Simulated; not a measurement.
# Al2C3: one candidate of a structure search, part 3 of 3

The task: take a trial cell of Al2C3 to zero force and stress.

DFT PBE, scalar-relativistic, plane waves, PAW. Earlier steps stand in the parts before.

### Step 6. Full relaxation

The end of the coarse run is made exact in the group found at a tolerance of 0.06 Å and reduced to its primitive cell.

File input.yaml:

```yaml
crystal:
  lattice:
    - [3.9084218441, 0.0, 0.0]
    - [0.0, 3.9084218441, 0.0]
    - [0.0, 0.0, 3.9084218441]
  atoms:
    - { symbol: Al, position: [0.5, 0.5, 0.5] }
    - { symbol: Al, position: [0.0, 0.0, 0.0] }
    - { symbol: C, position: [0.0, 0.5, 0.5] }
    - { symbol: C, position: [0.5, 0.0, 0.5] }
    - { symbol: C, position: [0.5, 0.5, 0.0] }
basis:
  ecutwfc: 420
kpoints:
  mp_grid: { grid: [10, 10, 10] }
hamiltonian:
  xc: pbe
scf:
  occupations: { method: gaussian, width: 0.1 }
output:
  forces: true
  stress: true
  eigenvalues: true
relax:
  adjacent_minimum: "off"
  f_tol: 0.01
  max_steps: 80
  cell: { stress_tol: 0.05 }
```

Command:

```sh
$ dft run input.yaml --threads 1 --pin off --max-ram 2560MiB --backend cpu --events-out ev --progress --plain --runs-dir out
```

Standard output:

```text
Warning: RAYON_NUM_THREADS=1 ignored (pool sized by the plan → 1); use --threads N
Engine: dft, x86_64-unknown-linux-gnu
Pseudopotentials: kind: paw
Pseudopotential: Al, paw, valence charge 3, recommended cutoff 420 eV (normal), Al.paw
Pseudopotential: C, paw, valence charge 4, recommended cutoff 420 eV (normal), C.paw
Functional definition: PBE
  parameter kappa = 0.804
  parameter beta = 0.06672455060314922
  exchange = pbe_x(kappa = kappa, mu = beta*pi^2/3)
  correlation = pbe_c(beta = beta)
Crystal: 5 atoms, lattice volume = 59.704 Å³
Basis set: ecut = 420 eV, 1189 PW (Γ), exchange–correlation on 54×54×54 points (8 copies of the dense FFT grid, shifted against one another)
Bands: 14, of which v1, the nominal top of the filled ones, is band 9 counted from 1 (8 counted from 0)
Symmetry: 48 space group operations
Space group: Pm-3m (ITA 221), of the structure as read, at distance tolerance 3.9e-5 Å
k-points: 56 of 1000
Non-local potential: Al, projectors of the file, l = 0: 2, l = 1: 2, l = 2: 1
Non-local potential: C, projectors of the file, l = 0: 2, l = 1: 2, l = 2: 1
PAW form: soft (Blöchl's): semilocal exchange-correlation on the pseudo side does not see the compensation charge
PAW one-centre angular grid: Al, 110 points (default); XC on 64 Gauss nodes
PAW one-centre angular grid: C, 110 points (default); XC on 64 Gauss nodes
Initial density: superposition of atomic densities (neutral atoms: chi_scale 0, normalization atom), corrected by the library's trained network
Initial wavefunctions: pseudopotential atomic-orbital guess
Functional: x = pbe(κ = 0.804, μ = 0.2195149727645171), c = pbe(β = 0.06672455060314922)
SCF iter   1: F=—  HF=-1817.051369 eV  |F-HF|=—  |Δ(HF+E_count)|=         —  Δρ=8.52e-3  dr2=4.18e-2  ethr=1.77e-3  ⟨swp⟩=6.3  Hψ=4795  notcnv=0
preconditioner: auto → none  [metal: Δε(μ)=0.008 eV  Ē_g=7.507 eV  σ=0.100 eV  W_gap=0.05  n_scr=6 (ndim 8)  ℏωp=20.4 eV  f_vac=0.000  D(μ)=2.67/eV (n_scr^D=26)  sad-step TF]
SCF iter   2: F=—  HF=-1817.043198 eV  |F-HF|=—  |Δ(HF+E_count)|=   8.17e-3  Δρ=4.06e-3  dr2=1.38e-2  ethr=2.32e-4  ⟨swp⟩=1.0  Hψ=1232  notcnv=0
SCF iter   3: F=—  HF=-1817.039035 eV  |F-HF|=—  |Δ(HF+E_count)|=   4.16e-3  Δρ=8.30e-4  dr2=2.45e-4  ethr=7.66e-5  ⟨swp⟩=2.7  Hψ=1267  notcnv=0
SCF iter   4: F=—  HF=-1817.038974 eV  |F-HF|=—  |Δ(HF+E_count)|=   6.10e-5  Δρ=6.82e-5  dr2=1.53e-6  ethr=1.36e-6  ⟨swp⟩=2.1  Hψ=1265  notcnv=0
SCF iter   5: F=—  HF=-1817.039767 eV  |F-HF|=—  |Δ(HF+E_count)|=   7.93e-4  Δρ=1.90e-5  dr2=2.16e-7  ethr=8.47e-9  ⟨swp⟩=2.0  Hψ=1280  notcnv=0
SCF iter   6: F=-1817.039767 eV  HF=-1817.039767 eV  |F-HF|=2.33e-9  |Δ(HF+E_count)|=   6.57e-8  Δρ=5.47e-6  dr2=1.45e-8  ethr=5.56e-10  ⟨swp⟩=5.9  Hψ=3436  notcnv=0
SCF 1 converged in 6 iterations: F = -1817.039767 eV  dr2 = 1.45e-8
relax step   1: F+E_penalty+E_count = -1817.03976739 eV  Δ(F+E_penalty+E_count) = +0.000e0 eV  max|allowed force component| = 4.917e-30 eV/Å  Δτ_max = 0.0000 Å  P = -0.590 GPa  Ω = 59.704 Å³  (6 SCF iters, dr2 threshold 1.00e-7 eV, accepted)
Crystal: 5 atoms, lattice volume = 59.529 Å³
Initial density: handed on by an earlier stage of this run
Initial wavefunctions: those handed on with the density
iter 1 solved again at ethr=1.21e-6 eV; its pass at ethr=3.10e-3 eV (dr2=2.18e-4 eV) is discarded
SCF iter   1: F=—  HF=-1817.039777 eV  |F-HF|=—  |Δ(HF+E_count)|=         —  Δρ=4.44e-4  dr2=2.25e-4  ethr=1.21e-6  ⟨swp⟩=1.0  Hψ=4584  notcnv=0
preconditioner: auto → none  [metal: Δε(μ)=0.012 eV  Ē_g=7.488 eV  σ=0.100 eV  W_gap=0.07  n_scr=6 (ndim 8)  ℏωp=20.4 eV  f_vac=0.000  D(μ)=2.49/eV (n_scr^D=18)]
SCF iter   2: F=—  HF=-1817.040508 eV  |F-HF|=—  |Δ(HF+E_count)|=   7.31e-4  Δρ=9.37e-5  dr2=8.83e-6  ethr=1.21e-6  ⟨swp⟩=2.4  Hψ=1223  notcnv=0
iter 3 did not close the SCF: its close was put off for the readings that it lacked (scf_convergence_deferred on its scf_iter line)
SCF iter   3: F=-1817.040505 eV  HF=-1817.040505 eV  |F-HF|=2.35e-7  |Δ(HF+E_count)|=   2.70e-6  Δρ=2.36e-5  dr2=4.02e-7  ethr=4.90e-8  ⟨swp⟩=2.8  Hψ=1320  notcnv=0
iter 4 did not close the SCF: its close was put off for the readings that it lacked (scf_convergence_deferred on its scf_iter line)
SCF iter   4: F=-1817.040505 eV  HF=-1817.040505 eV  |F-HF|=4.20e-10  |Δ(HF+E_count)|=   1.29e-7  Δρ=4.59e-6  dr2=8.70e-9  ethr=2.24e-9  ⟨swp⟩=2.1  Hψ=1068  notcnv=0
iter 5 did not close the SCF: its close was put off for the readings that it lacked (scf_convergence_deferred on its scf_iter line)
SCF iter   5: F=-1817.040505 eV  HF=-1817.040505 eV  |F-HF|=1.32e-10  |Δ(HF+E_count)|=   1.43e-9  Δρ=6.83e-7  dr2=1.01e-10  ethr=4.83e-11  ⟨swp⟩=2.1  Hψ=1295  notcnv=0
SCF iter   6: F=-1817.040505 eV  HF=-1817.040505 eV  |F-HF|=9.09e-13  |Δ(HF+E_count)|=  1.43e-10  Δρ=4.14e-8  dr2=9.10e-13  ethr=1.00e-12  ⟨swp⟩=1.0  Hψ=2276  notcnv=0
SCF 2 converged in 6 iterations: F = -1817.040505 eV  dr2 = 9.10e-13
relax step   2: F+E_penalty+E_count = -1817.04050486 eV  Δ(F+E_penalty+E_count) = -7.375e-4 eV  max|allowed force component| = 1.164e-30 eV/Å  Δτ_max = 0.0000 Å  P = -0.241 GPa  Ω = 59.529 Å³  energy of the carried Pulay correction = +2.831e-4 eV  (6 SCF iters, dr2 threshold 5.00e-7 eV, accepted)
Crystal: 5 atoms, lattice volume = 59.408 Å³
iter 1 solved again at ethr=5.82e-7 eV; its pass at ethr=3.10e-3 eV (dr2=1.05e-4 eV) is discarded
SCF iter   1: F=—  HF=-1817.040028 eV  |F-HF|=—  |Δ(HF+E_count)|=         —  Δρ=3.06e-4  dr2=1.08e-4  ethr=5.82e-7  ⟨swp⟩=1.0  Hψ=4581  notcnv=0
preconditioner: auto → none  [metal: Δε(μ)=0.013 eV  Ē_g=7.497 eV  σ=0.100 eV  W_gap=0.07  n_scr=6 (ndim 8)  ℏωp=20.4 eV  f_vac=0.000  D(μ)=2.48/eV (n_scr^D=18)]
SCF iter   2: F=—  HF=-1817.040792 eV  |F-HF|=—  |Δ(HF+E_count)|=   7.64e-4  Δρ=6.58e-5  dr2=4.27e-6  ethr=5.82e-7  ⟨swp⟩=2.5  Hψ=1254  notcnv=0
SCF iter   3: F=—  HF=-1817.040791 eV  |F-HF|=—  |Δ(HF+E_count)|=   1.30e-6  Δρ=1.65e-5  dr2=2.00e-7  ethr=2.37e-8  ⟨swp⟩=2.8  Hψ=1328  notcnv=0
iter 4 did not close the SCF: its close was put off for the readings that it lacked (scf_convergence_deferred on its scf_iter line)
SCF iter   4: F=-1817.040791 eV  HF=-1817.040790 eV  |F-HF|=8.91e-11  |Δ(HF+E_count)|=   6.40e-8  Δρ=3.41e-6  dr2=4.79e-9  ethr=1.11e-9  ⟨swp⟩=2.1  Hψ=1059  notcnv=0
iter 5 did not close the SCF: its close was put off for the readings that it lacked (scf_convergence_deferred on its scf_iter line)
SCF iter   5: F=-1817.040791 eV  HF=-1817.040791 eV  |F-HF|=6.37e-11  |Δ(HF+E_count)|=  5.53e-10  Δρ=4.69e-7  dr2=4.75e-11  ethr=2.66e-11  ⟨swp⟩=2.1  Hψ=1294  notcnv=0
SCF iter   6: F=-1817.040791 eV  HF=-1817.040791 eV  |F-HF|=0.00e0  |Δ(HF+E_count)|=  6.87e-11  Δρ=3.66e-8  dr2=7.94e-13  ethr=1.00e-12  ⟨swp⟩=1.0  Hψ=1818  notcnv=0
SCF 3 converged in 6 iterations: F = -1817.040791 eV  dr2 = 7.94e-13
relax step   3: F+E_penalty+E_count = -1817.04079050 eV  Δ(F+E_penalty+E_count) = -2.856e-4 eV  max|allowed force component| = 5.193e-30 eV/Å  Δτ_max = 0.0000 Å  P = +0.002 GPa  Ω = 59.408 Å³  energy of the carried Pulay correction = +4.785e-4 eV  (6 SCF iters, dr2 threshold 1.45e-7 eV, accepted)
Initial wavefunctions: pseudopotential atomic-orbital guess (no wavefunctions were taken with the density)
iter 1 solved again at ethr=8.41e-8 eV; its pass at ethr=3.10e-3 eV (dr2=1.51e-5 eV) is discarded
SCF iter   1: F=—  HF=-1817.039559 eV  |F-HF|=—  |Δ(HF+E_count)|=         —  Δρ=2.16e-5  dr2=9.55e-8  ethr=8.41e-8  ⟨swp⟩=2.6  Hψ=6760  notcnv=0
preconditioner: auto → none  [metal: Δε(μ)=0.008 eV  Ē_g=7.496 eV  σ=0.100 eV  W_gap=0.04  n_scr=6 (ndim 8)  ℏωp=20.4 eV  f_vac=0.000  D(μ)=2.47/eV (n_scr^D=18)]
SCF iter   2: F=—  HF=-1817.040354 eV  |F-HF|=—  |Δ(HF+E_count)|=   7.94e-4  Δρ=9.55e-6  dr2=3.93e-8  ethr=5.31e-10  ⟨swp⟩=2.6  Hψ=1472  notcnv=0
SCF iter   3: F=—  HF=-1817.040354 eV  |F-HF|=—  |Δ(HF+E_count)|=   3.62e-9  Δρ=6.43e-6  dr2=9.28e-9  ethr=2.18e-10  ⟨swp⟩=2.0  Hψ=1219  notcnv=0
SCF iter   4: F=—  HF=-1817.040354 eV  |F-HF|=—  |Δ(HF+E_count)|=   8.53e-9  Δρ=1.12e-6  dr2=2.32e-10  ethr=5.16e-11  ⟨swp⟩=2.1  Hψ=1274  notcnv=0
SCF iter   5: F=—  HF=-1817.040354 eV  |F-HF|=—  |Δ(HF+E_count)|=  3.24e-10  Δρ=4.67e-7  dr2=1.39e-10  ethr=1.29e-12  ⟨swp⟩=2.4  Hψ=1299  notcnv=0
SCF iter   6: F=-1817.040354 eV  HF=-1817.040354 eV  |F-HF|=1.86e-11  |Δ(HF+E_count)|=  2.66e-11  Δρ=2.62e-7  dr2=3.86e-11  ethr=1.00e-12  ⟨swp⟩=3.0  Hψ=2572  notcnv=0
SCF 4 converged in 6 iterations: F = -1817.040354 eV  dr2 = 3.86e-11
relax step   4: F+E_penalty+E_count = -1817.04035364 eV  Δ(F+E_penalty+E_count) = +4.369e-4 eV  max|allowed force component| = 1.344e-29 eV/Å  Δτ_max = 0.0000 Å  P = -0.010 GPa  Ω = 59.408 Å³  stress off target by 1.01e-2 GPa  SCF on the basis re-selected at this cell (its energy is not comparable with the rows above)  (6 SCF iters)
basis re-selected at this cell: Δ(F+E_penalty+E_count) = +4.369e-4 eV, ΔP = -0.012 GPa vs the last step (what re-selecting the basis moved, of the pressure what is left beyond the Pulay correction that the steps carried, after the strain that the cell walked since its last selection, with what the two solves' SCF thresholds leave and, on support functions, any second-order correction that the steps lacked; it is no measure of the basis error at this ecutwfc). This SCF's stress stands 1.01e-2 GPa from its target on what of the cell is left free (relax.cell.stress_tol is 5.00e-2 GPa) and its largest allowed force component is 1.34e-29 eV/Å (relax.f_tol is 1.00e-2 eV/Å): within both
SCF converged after 6 iterations
Free energy (F): -1817.040354 eV
Harris-Foulkes:  -1817.040354 eV  (|F-HF|=1.86e-11)
Internal energy: -1817.027988 eV  (E = F + TS)
E sigma→0 (E₀):  -1817.034171 eV
Entropy (-TS):   -0.012366 eV (-2.473 meV/atom)
Fermi energy:    6.930812 eV
--- Per-component energies (eV) ---
  E_band       = 27.344626
  E_kinetic    = 290.145779
  E_local      = -284.181634  (includes V_loc(G=0)·N_el)
  E_nonlocal   = 105.283910
  E_hartree    = 83.566058
  E_xc         = -218.070999
  E_vxc        = -229.005714  (∫ρ·V_xc dr)
  E_paw        = -1228.283475  (= ΣΔE_a)
  E_vpaw       = -22.029852  (= ΣTr[D̂ρ^β])
  E_aug_tail   = 0.000006  (compensation charges beyond the density's cutoff)
  E_ewald      = -565.487632
  E_smearing   = -0.012366  (= −TS)
  E_closure    = -0.000000  (closes the sum)
  Σ components = -1817.040354   (vs F -1817.040354, Δ=0.00e0)
--- Forces (eV/Å), atoms counted from 1 ---
  atom   1  Al     0.00000000     0.00000000     0.00000000
  atom   2  Al    -0.00000000     0.00000000     0.00000000
  atom   3  C      0.00000000     0.00000000    -0.00000000
  atom   4  C      0.00000000    -0.00000000     0.00000000
  atom   5  C     -0.00000000     0.00000000     0.00000000
  max |Σ_I F_I| component: 9.53e-30 eV/Å
--- Stress (GPa, compression-positive) ---
       -0.010101      -0.000000       0.000000
       -0.000000      -0.010101      -0.000000
        0.000000      -0.000000      -0.010101
  P = ⅓ Tr σ = -0.0101 GPa (-0.101 kbar)
--- Band table (eV; the first three rows and the last of 56) ---
  k-point 0: bands = ["-6.9126", "-1.1536", "-1.1536", "2.0034", "2.0034", "2.0034", "5.4012", "7.6518", "7.6518", "7.6518", "7.9282", "7.9282", "7.9282", "14.5502"]
  k-point 1: bands = ["-6.8370", "-1.4686", "-1.1323", "2.0692", "2.0692", "2.1785", "5.5978", "7.4827", "7.4827", "7.4864", "7.8238", "7.8814", "7.8814", "14.2018"]
  k-point 2: bands = ["-6.6140", "-2.1961", "-1.0751", "2.2597", "2.2597", "2.5644", "5.9110", "6.9171", "6.9171", "7.0924", "7.7754", "7.9204", "7.9204", "13.5217"]
  k-point 55: bands = ["-2.9386", "-2.9386", "-2.9386", "-0.6928", "2.0360", "2.0360", "2.0360", "4.4989", "7.5136", "7.5136", "9.7305", "9.7305", "9.7305", "15.2865"]
--- Relaxed structure (3 steps of the walk, 3 accepted, 1 SCFs on fresh bases) ---
  F+E_penalty+E_count = -1817.04035364 eV   max|allowed force component| = 1.344e-29 eV/Å   (the final SCF, on the basis selected at the relaxed cell)
  cell:  # Å, volume = 59.4084 Å³
    - [3.9019592412847586, -2.4324896433015866e-35, 4.012354050806741e-35]
    - [-2.4324896433015866e-35, 3.9019592412847586, 0.0]
    - [4.012354050806741e-35, 0.0, 3.9019592412847586]
  atoms:
    - { symbol: Al, position: [0.49999999999999994, 0.49999999999999994, 0.49999999999999994] }
    - { symbol: Al, position: [-2.1774975777451598e-37, 3.3284032967070366e-38, 9.624298685056611e-39] }
    - { symbol: C, position: [1.0306019844282194e-37, 0.49999999999999994, 0.49999999999999994] }
    - { symbol: C, position: [0.49999999999999994, -3.087795829138261e-38, 0.49999999999999994] }
    - { symbol: C, position: [0.49999999999999994, 0.49999999999999994, -6.416199124072087e-39] }
```

Wall time 20 s (1 thread of Intel Xeon at 2.70GHz, shared host); peak memory 0.36 GiB.

The steps of the relaxation:

| step | energy from step 1 (eV/cell) | largest force component (eV/Å) | pressure (GPa) | volume (Å³) |
| --- | --- | --- | --- | --- |
| 1 | 0.0000 | 0.0000 | -0.59 | 59.70 |
| 2 | -0.0007 | 0.0000 | -0.24 | 59.53 |
| 3 | -0.0010 | 0.0000 | 0.00 | 59.41 |
| 4 | -0.0006 | 0.0000 | -0.01 | 59.41 |

Step 1 is the start. Step 4 repeats the geometry before it on a plane-wave basis chosen anew for that cell, so its energy need not be comparable with the rows above.

|  | before | after | change |
| --- | --- | --- | --- |
| a (Å) | 3.908 | 3.902 | -0.2 % |
| b (Å) | 3.908 | 3.902 | -0.2 % |
| c (Å) | 3.908 | 3.902 | -0.2 % |
| volume (Å³/atom) | 11.94 | 11.88 | -0.5 % |
| shortest distance (Å) | 1.954 | 1.951 | -0.2 % |
| space group (0.01 Å) | Pm-3m | Pm-3m | same |

The run keeps the 48 symmetry operations of the start, so it could not have lowered the symmetry.

### Step 7. What came out

This closing draws on all 3 parts. Changes of volume or cell count from the first structure of part 1.

| quantity | value |
| --- | --- |
| symmetry at the end (tolerance 0.05 Å) | space group Pm-3m (No. 221) |
| conventional cell | a = 3.902 Å, b = 3.902 Å, c = 3.902 Å, α = 90.00°, β = 90.00°, γ = 90.00° |
| volume | 11.88 Å³/atom |
| energy over the elements | +2.16 eV/atom |
| gap on the mesh | none (metal) |

What this shows: The space group Pm-3m (No. 221) is kept, and the volume per atom shrinks by 30.5 % from the first guess. The formation energy is positive, so the separate elements lie lower. No finished test with a distortion of lower symmetry is shown, so the end may be a saddle point. Other magnetic orders were not searched.
